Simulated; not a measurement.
# P2O3: a trial structure relaxed

Aim: relax P2O3 from this start, Th3Ga2 type (P4/mbm, No. 127), and see where it ends.

Program: an electronic-structure code. Level of theory: DFT PBE, scalar-relativistic, plane waves, PAW. These are calculated values, not measurements.

2 further runs of the same task are left out: 2 set aside as unsound or not needed.

## Step 1: The system as given

Symmetry: P4/mbm, No. 127, tetragonal system. The conventional cell has a = 7.099 Å, b = 7.099 Å, c = 3.748 Å, α = 90.00°, β = 90.00°, γ = 90.00°. P (site symmetry m2m) has 1 P at 2.36 Å as nearest neighbours. Around O (site symmetry 4/m) lie 4 P at 2.84 Å and 8 O at 3.22 Å. Around O (site symmetry m2m) lie 6 P at 2.79 to 2.84 Å.

Structure file:

```cif
data_structure
_symmetry_space_group_name_H-M 'P4/mbm'
_symmetry_Int_Tables_number 127
_cell_length_a 7.0988
_cell_length_b 7.0988
_cell_length_c 3.7481
_cell_angle_alpha 90.000
_cell_angle_beta 90.000
_cell_angle_gamma 90.000
_cell_volume 188.88
loop_
_atom_site_label
_atom_site_type_symbol
_atom_site_symmetry_multiplicity
_atom_site_Wyckoff_symbol
_atom_site_fract_x
_atom_site_fract_y
_atom_site_fract_z
_atom_site_occupancy
P1 P 4 g 0.38270 0.88270 0.00000 1
O1 O 2 a 0.00000 0.00000 0.00000 1
O2 O 4 h 0.17680 0.67680 0.50000 1
```

This is candidate A: Th3Ga2 type (P4/mbm, No. 127).

## Step 2: A first look at the start (candidate A)

The input, input.yaml:

```yaml
crystal:
  lattice:
    - [7.0987511623, 0.0, 0.0]
    - [0.0, 7.0987511623, 0.0]
    - [0.0, 0.0, 3.7481406137]
  atoms:
    - { symbol: P, position: [0.3827, 0.8827, 0.0] }
    - { symbol: P, position: [0.1173, 0.3827, 0.0] }
    - { symbol: P, position: [0.6173, 0.1173, 0.0] }
    - { symbol: P, position: [0.8827, 0.6173, 0.0] }
    - { symbol: O, position: [0.0, 0.0, 0.0] }
    - { symbol: O, position: [0.5, 0.5, 0.0] }
    - { symbol: O, position: [0.1768, 0.6768, 0.5] }
    - { symbol: O, position: [0.3232, 0.1768, 0.5] }
    - { symbol: O, position: [0.8232, 0.3232, 0.5] }
    - { symbol: O, position: [0.6768, 0.8232, 0.5] }
basis:
  ecutwfc: 420
kpoints:
  mp_grid: { grid: [4, 4, 6] }
hamiltonian:
  xc: pbe
scf:
  occupations: { method: gaussian, width: 0.1 }
  lower_state_search: "off"
output:
  forces: true
  stress: true
  eigenvalues: true
```

Launch:

```
$ dft run input.yaml --threads 1 --pin off --max-ram 2560MiB --backend cpu --events-out ev --progress --plain --runs-dir out
```

Standard output (excerpt; [...] marks lines left out):

```text
[...]
SCF converged after 9 iterations
Free energy (F): -6396.469636 eV
[...]
E sigma→0 (E₀):  -6396.417093 eV
Entropy (-TS):   -0.105087 eV (-10.509 meV/atom)
Fermi energy:    1.069576 eV
[...]
--- Forces (eV/Å), atoms counted from 1 ---
  atom   1  P     -0.03377371    -0.03377371     0.00000000
  atom   2  P      0.03377371    -0.03377371     0.00000000
  atom   3  P      0.03377371     0.03377371     0.00000000
  atom   4  P     -0.03377371     0.03377371     0.00000000
  atom   5  O      0.00000000     0.00000000     0.00000000
  atom   6  O      0.00000000    -0.00000000     0.00000000
  atom   7  O     -0.86489894    -0.86489894     0.00000000
  atom   8  O      0.86489894    -0.86489894     0.00000000
[...]
--- Stress (GPa, compression-positive) ---
      -23.304105       0.000000       0.000000
        0.000000     -23.304105       0.000000
        0.000000       0.000000     -19.777619
  P = ⅓ Tr σ = -22.1286 GPa (-221.286 kbar)
--- Band table (eV; the first three rows and the last of 24) ---
[...]
```

Wall time 8.1 s (1 thread of Intel Xeon at 2.60GHz (Ice Lake), shared host); peak memory 0.51 GiB.

From the probe: pressure -22.1 GPa, largest force 1.22 eV/Å, gap on this mesh none (metal). Stress or forces are large, so a loose relaxation on a coarse mesh comes first.

[end of part 1 of 4]
